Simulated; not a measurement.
# Ta2Re: one candidate structure

Aim: relax Ta2Re from this start, anatase type (I4_1/amd, No. 141), and see where it ends.

Program: an electronic-structure code. Level of theory: DFT PBE, scalar-relativistic, plane waves, PAW. These are calculated values, not measurements.

## 1. The starting structure

The structure is tetragonal, space group I4_1/amd (No. 141). Conventional cell: a = 4.297 Å, b = 4.297 Å, c = 10.800 Å, α = 90.00°, β = 90.00°, γ = 90.00°. Around Ta (site symmetry 2mm) lie 3 Re at 2.20 to 2.23 Å. Re (site symmetry -4m2) is surrounded by 6 Ta at 2.20 to 2.23 Å.

Coordinates:

```xyz
6
Lattice="-2.1484 2.1484 5.4002 2.1484 -2.1484 5.4002 2.1484 2.1484 -5.4002" Properties=species:S:1:pos:R:3 pbc="T T T"
Ta    0.0000    0.0000    2.2314
Ta    0.0000    2.1484    4.9315
Ta    0.0000    2.1484    0.4687
Ta    0.0000    0.0000    8.5691
Re    0.0000    0.0000    0.0000
Re    0.0000    2.1484    2.7001
```

## 2. A first look at the start

Input file input.yaml:

```yaml
crystal:
  lattice:
    - [-2.1484051343, 2.1484051343, 5.4002447683]
    - [2.1484051343, -2.1484051343, 5.4002447683]
    - [2.1484051343, 2.1484051343, -5.4002447683]
  atoms:
    - { symbol: Ta, position: [0.2066, 0.2066, 0.0] }
    - { symbol: Ta, position: [0.9566, 0.4566, 0.5] }
    - { symbol: Ta, position: [0.5434, 0.0434, 0.5] }
    - { symbol: Ta, position: [0.7934, 0.7934, 0.0] }
    - { symbol: Re, position: [0.0, 0.0, 0.0] }
    - { symbol: Re, position: [0.75, 0.25, 0.5] }
basis:
  ecutwfc: 420
kpoints:
  mp_grid: { grid: [6, 6, 6] }
hamiltonian:
  xc: pbe
scf:
  occupations: { method: gaussian, width: 0.1 }
  lower_state_search: "off"
output:
  forces: true
  stress: true
  eigenvalues: true
```

The run is started by

```bash
> dft run input.yaml --threads 1 --pin off --max-ram 2560MiB --backend cpu --events-out ev --progress --plain --runs-dir out
```

What it wrote (excerpt; [...] marks lines left out):

```text
[...]
SCF converged after 7 iterations
Free energy (F): -61442.759280 eV
[...]
E sigma→0 (E₀):  -61442.749416 eV
Entropy (-TS):   -0.019728 eV (-3.288 meV/atom)
Fermi energy:    21.084175 eV
[...]
--- Forces (eV/Å), atoms counted from 1 ---
  atom   1  Ta     0.00000000    -0.00000000     5.41743109
  atom   2  Ta     0.00000000     0.00000000     5.41743109
  atom   3  Ta     0.00000000    -0.00000000    -5.41743109
  atom   4  Ta     0.00000000     0.00000000    -5.41743109
  atom   5  Re     0.00000000     0.00000000     0.00000000
  atom   6  Re     0.00000000     0.00000000     0.00000000
[...]
--- Stress (GPa, compression-positive) ---
      126.189837       0.000000       0.000000
        0.000000     126.189837       0.000000
        0.000000       0.000000     129.489710
  P = ⅓ Tr σ = 127.2898 GPa (1272.898 kbar)
--- Band table (eV; the first three rows and the last of 30) ---
[...]
```

It took 8.3 s on 1 thread of Arm Neoverse V2, shared host; peak memory 0.41 GiB.

The probe gives pressure 127.3 GPa, largest force 5.42 eV/Å, gap on this mesh none (metal). Stress or forces are large, so a loose relaxation on a coarse mesh comes first.

(Part 1 of 3 ends here.)
